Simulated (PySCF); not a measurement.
# CH9BNP: NMR shifts and electronic excitations

What NMR shifts and electronic excitations should CH9BNP (`CN[BH2-][PH3+]`) show?

Computed with PySCF 2.14.0, with density-fitted response routines of our own, on a single molecule in the gas phase. Atoms count from 0, in the outputs and in this text.

### Step 1. Starting geometry

13 atoms, charge 0, multiplicity 1; geometry from: GFN2-xTB, normal-mode sample at 1000 K. It lies 2.43 eV above the xTB minimum.

Bonds of the start (Å): C0–N1 1.58, N1–B2 1.43, C0–H4 1.19, C0–H5 1.21, C0–H6 1.16, N1–H7 1.05, B2–H8 1.25, B2–H9 1.19, P3–H10 1.68, P3–H11 1.64, P3–H12 1.49.

Some bonds of this displaced geometry are stretched far past the usual lengths or broken, so the values below are those of the distortion, not of the molecule at rest.

### Step 2. Shielding tensors: PBE0/pcSseg-1

Job settings and geometry (Å):

```
{"job": {"kind": "nmr", "xc": "PBE0", "basis": "pcSseg-1"}, "charge": 0, "multiplicity": 1}
C      1.964926    -0.195512     0.664975
N      0.811068    -0.076815    -0.404017
B      0.272173    -1.199936    -1.113792
P     -1.978754     1.413349     0.441341
H      2.342420    -1.319058     0.760095
H      2.757610     0.576241     0.165742
H      1.512493     0.223235     1.653221
H      0.642792     0.927705    -0.664050
H     -0.170213    -1.488484    -2.241756
H      0.535438    -2.294056    -0.718526
H     -3.554236     0.845231     0.559573
H     -1.749711     0.596077    -0.964700
H     -1.384139     0.249252     1.152774
```

Method: GIAO PBE0/pcSseg-1 NMR shielding, non-relativistic, gas phase.

Launch:

```console
$ OMP_NUM_THREADS=1 python probes_run.py task.json out
```

One launch serves the whole session: the jobs run in the order shown.

Standard output:

```text
coarse grid: 10440 points
cycle   1  E = -464.0330540950  dE = -5.181e-01  |g| = 2.488e-01  |ddm| = 2.687e+00
cycle   2  E = -464.0374232184  dE = -4.369e-03  |g| = 2.439e-01  |ddm| = 4.473e-01
cycle   3  E = -464.0507575216  dE = -1.333e-02  |g| = 7.214e-02  |ddm| = 2.124e-01
cycle   4  E = -464.0518223423  dE = -1.065e-03  |g| = 2.070e-02  |ddm| = 5.750e-02
cycle   5  E = -464.0519313227  dE = -1.090e-04  |g| = 2.812e-03  |ddm| = 1.696e-02
cycle   6  E = -464.0519329688  dE = -1.646e-06  |g| = 1.211e-03  |ddm| = 3.334e-03
final grid: 93688 points
cycle   7  E = -464.0738356245  dE = -3.173e-05  |g| = 5.588e-03  |ddm| = 2.050e-02
cycle   8  E = -464.0738267306  dE =  8.894e-06  |g| = 8.565e-03  |ddm| = 9.553e-03
cycle   9  E = -464.0738428631  dE = -1.613e-05  |g| = 8.634e-04  |ddm| = 5.624e-03
cycle  10  E = -464.0738430610  dE = -1.979e-07  |g| = 1.793e-04  |ddm| = 8.412e-04
cycle  11  E = -464.0738430695  dE = -8.474e-09  |g| = 4.811e-05  |ddm| = 2.106e-04
cycle  12  E = -464.0738430701  dE = -6.278e-10  |g| = 1.233e-05  |ddm| = 6.580e-05
converged SCF energy = -464.0738430701

GIAO shielding tensors (ppm)
atom      isotropic    diamagn.    paramagn.     s11        s22        s33       span
  0 C      116.211     246.726    -130.515     88.309    103.558    156.766     68.457
  1 N      106.490     322.650    -216.159     -1.061    129.257    191.275    192.336
  2 B       53.558     193.857    -140.298     12.561     28.602    119.512    106.950
  3 P      451.954     965.245    -513.291    400.892    453.727    501.242    100.350
  4 H       25.671      26.261      -0.590     23.173     24.452     29.389      6.217
  5 H       25.173      25.022       0.151     21.008     24.086     30.424      9.416
  6 H       25.860      27.967      -2.106     21.932     25.797     29.852      7.920
  7 H       26.588      33.400      -6.812     22.761     27.023     29.981      7.219
  8 H       24.168      29.087      -4.919     21.525     25.038     25.941      4.417
  9 H       25.915      31.660      -5.745     23.036     26.787     27.921      4.885
 10 H       25.073      24.779       0.294     21.914     22.488     30.815      8.902
 11 H       25.289      27.919      -2.631     20.175     25.812     29.879      9.705
 12 H       27.010      30.142      -3.132     22.004     26.519     32.508     10.504
```

Run time: 15 s. Hardware: 1 thread of Arm Neoverse N1, shared host; peak memory 0.53 GiB.

The references, computed at this level on geometries of the same kind, shield at (ppm): ¹H TMS 31.72, ¹³C TMS 186.9, ¹⁵N NH3 267.7, ³¹P H3PO4 318.4, ¹¹B BF3·OEt2 100.1. Their shielding less the atom's gives the shift. The references are single molecules in the gas phase, so shifts against H2O, NH3 or PH3 are not on the usual liquid scales. Each atom is listed at this fixed geometry, with no averaging over motion; a spectrum would average atoms that exchange fast.

```csv
atoms,σ (ppm),δ (ppm)
C0,116.2,70.7
H8,24.17,7.55
H10,25.07,6.64
H5,25.17,6.54
H11,25.29,6.43
H4,25.67,6.05
H6,25.86,5.86
H9,25.91,5.80
H7,26.59,5.13
H12,27.01,4.71
N1,106.5,161.2
B2,53.6,46.5
P3,452.0,-133.6
```

Charges from the same density, by scheme (e):

```csv
atoms,Mulliken,IAO,Hirshfeld,ESP fit
C0,-0.18,-0.24,-0.03,-0.40
N1,-0.59,-0.36,-0.17,-0.19
B2,0.13,-0.06,0.08,-0.06
P3,-0.15,0.00,0.04,-0.21
```

Mayer bond orders: C0–N1 0.91, N1–B2 1.34, B2–P3 0.01.

### Step 3. Excited states and response: PBE0/def2-SVPD

The job, as its differences from that of step 2:

```diff
@@ -1,2 +1,2 @@
-{"job": {"kind": "nmr", "xc": "PBE0", "basis": "pcSseg-1"}, "charge": 0, "multiplicity": 1}
+{"job": {"kind": "uv", "xc": "PBE0", "basis": "def2-SVPD", "nstates": 5, "ntriplets": 2}, "charge": 0, "multiplicity": 1}
 C      1.964926    -0.195512     0.664975
```

Method: TDDFT PBE0/def2-SVPD, vertical, gas phase, core orbitals frozen in the response.

Standard output:

```text
coarse grid: 10440 points
cycle   1  E = -463.8515439885  dE = -5.475e-01  |g| = 2.356e-01  |ddm| = 3.626e+00
cycle   2  E = -463.8545177011  dE = -2.974e-03  |g| = 2.438e-01  |ddm| = 7.205e-01
cycle   3  E = -463.8685185872  dE = -1.400e-02  |g| = 6.615e-02  |ddm| = 3.137e-01
cycle   4  E = -463.8694640930  dE = -9.455e-04  |g| = 2.057e-02  |ddm| = 7.690e-02
cycle   5  E = -463.8695783714  dE = -1.143e-04  |g| = 2.734e-03  |ddm| = 2.831e-02
cycle   6  E = -463.8695802842  dE = -1.913e-06  |g| = 1.296e-03  |ddm| = 5.191e-03
final grid: 93688 points
cycle   7  E = -463.9217342356  dE = -4.695e-05  |g| = 5.571e-03  |ddm| = 8.769e-02
cycle   8  E = -463.9217253312  dE =  8.904e-06  |g| = 8.441e-03  |ddm| = 1.584e-02
cycle   9  E = -463.9217419261  dE = -1.659e-05  |g| = 8.849e-04  |ddm| = 7.779e-03
cycle  10  E = -463.9217421315  dE = -2.053e-07  |g| = 2.228e-04  |ddm| = 1.360e-03
cycle  11  E = -463.9217421475  dE = -1.599e-08  |g| = 5.290e-05  |ddm| = 4.040e-04
cycle  12  E = -463.9217421484  dE = -9.587e-10  |g| = 1.186e-05  |ddm| = 1.201e-04
converged SCF energy = -463.9217421484

Static polarisability (au): isotropic 78.750, principal 66.912 83.243 86.096

Singlet excitations
state   eV       nm        f      main configurations
  1   5.4666    226.8   0.01707   H->L 0.89
  2   5.9138    209.7   0.00988   H->L+1 0.82, H-2->L 0.09
  3   6.1631    201.2   0.01312   H-2->L 0.45, H->L+2 0.14, H->L+1 0.13
  4   6.3548    195.1   0.05701   H-1->L 0.80, H-2->L 0.08
  5   6.6091    187.6   0.04303   H->L+3 0.53, H-1->L+1 0.37

Triplet excitations (Tamm-Dancoff, eV): 4.4818 4.8887
```

It took 19 s on 1 thread of Arm Neoverse N1, shared host; peak memory 0.67 GiB.

Frontier orbitals and where they lie:

```csv
orbital,eV,atoms
HOMO−3,-9.76,"P3 44 %, H11 26 %, H10 14 %"
HOMO−2,-8.34,"B2 35 %, N1 20 %, H9 18 %"
HOMO−1,-8.17,"P3 61 %, H10 12 %, H12 8 %"
HOMO,-7.44,"N1 39 %, B2 18 %, P3 12 %"
LUMO,-0.75,"P3 32 %, B2 23 %, H11 11 %"
LUMO+1,-0.35,"P3 39 %, H10 24 %, B2 8 %"
LUMO+2,0.24,"P3 42 %, B2 17 %, H12 12 %"
```

With each of the 5 states as a Gaussian band of 0.4 eV half-width at 1/e, the curve within the window shown has maxima at 193 nm (ε 4,100) L/(mol cm). Beyond the last state computed it falls off for lack of states. The curve at chosen wavelengths:

```json
{"nm": "179", "ε (L/mol/cm)": "1348"}
{"nm": "182", "ε (L/mol/cm)": "2135"}
{"nm": "185", "ε (L/mol/cm)": "2951"}
{"nm": "188", "ε (L/mol/cm)": "3623"}
{"nm": "191", "ε (L/mol/cm)": "4010"}
{"nm": "194", "ε (L/mol/cm)": "4052"}
{"nm": "197", "ε (L/mol/cm)": "3783"}
{"nm": "200", "ε (L/mol/cm)": "3305"}
{"nm": "203", "ε (L/mol/cm)": "2742"}
{"nm": "206", "ε (L/mol/cm)": "2203"}
{"nm": "209", "ε (L/mol/cm)": "1754"}
{"nm": "212", "ε (L/mol/cm)": "1422"}
{"nm": "215", "ε (L/mol/cm)": "1201"}
{"nm": "218", "ε (L/mol/cm)": "1064"}
{"nm": "221", "ε (L/mol/cm)": "975"}
{"nm": "224", "ε (L/mol/cm)": "905"}
{"nm": "227", "ε (L/mol/cm)": "832"}
{"nm": "230", "ε (L/mol/cm)": "745"}
{"nm": "233", "ε (L/mol/cm)": "644"}
{"nm": "236", "ε (L/mol/cm)": "534"}
{"nm": "239", "ε (L/mol/cm)": "426"}
{"nm": "242", "ε (L/mol/cm)": "326"}
{"nm": "245", "ε (L/mol/cm)": "239"}
{"nm": "248", "ε (L/mol/cm)": "169"}
{"nm": "251", "ε (L/mol/cm)": "116"}
{"nm": "254", "ε (L/mol/cm)": "77"}
```

Further results of this job:

```csv
property,computed
dipole moment (D),1.76
polarisability (Å³),11.67
HOMO–LUMO gap (eV),6.69
−ε(HOMO) (eV),7.44
```

### Step 4. Summary of results

```
                                   quantity                                                     value
     ¹³C shifts against TMS (PBE0/pcSseg-1)                                                  70.7 ppm
      ¹H shifts against TMS (PBE0/pcSseg-1)  7.55, 6.64, 6.54, 6.43, 6.05, 5.86, 5.80, 5.13, 4.71 ppm
     ¹⁵N shifts against NH3 (PBE0/pcSseg-1)                                                 161.2 ppm
¹¹B shifts against BF3·OEt2 (PBE0/pcSseg-1)                                                  46.5 ppm
   ³¹P shifts against H3PO4 (PBE0/pcSseg-1)                                                -133.6 ppm
            lowest singlet (PBE0/def2-SVPD)                               5.47 eV (227 nm), f = 0.017
   brightest single state of those computed                               state 4, 6.35 eV, f = 0.057
                             lowest triplet                                                   4.48 eV
```

In words: Shifts at one fixed geometry are not the observed spectrum, which averages over the motion. At PBE0/pcSseg-1: The largest span, 192 ppm, is at N1, where the paramagnetic term is -216 ppm. The lowest singlet, at 5.47 eV, is HOMO→LUMO 0.89 and is weak; of the 5 states computed, the strongest absorption comes from state 4 at 6.35 eV. The lowest triplet lies 0.98 eV below the lowest singlet (triplets in Tamm-Dancoff, singlets in full TDDFT).
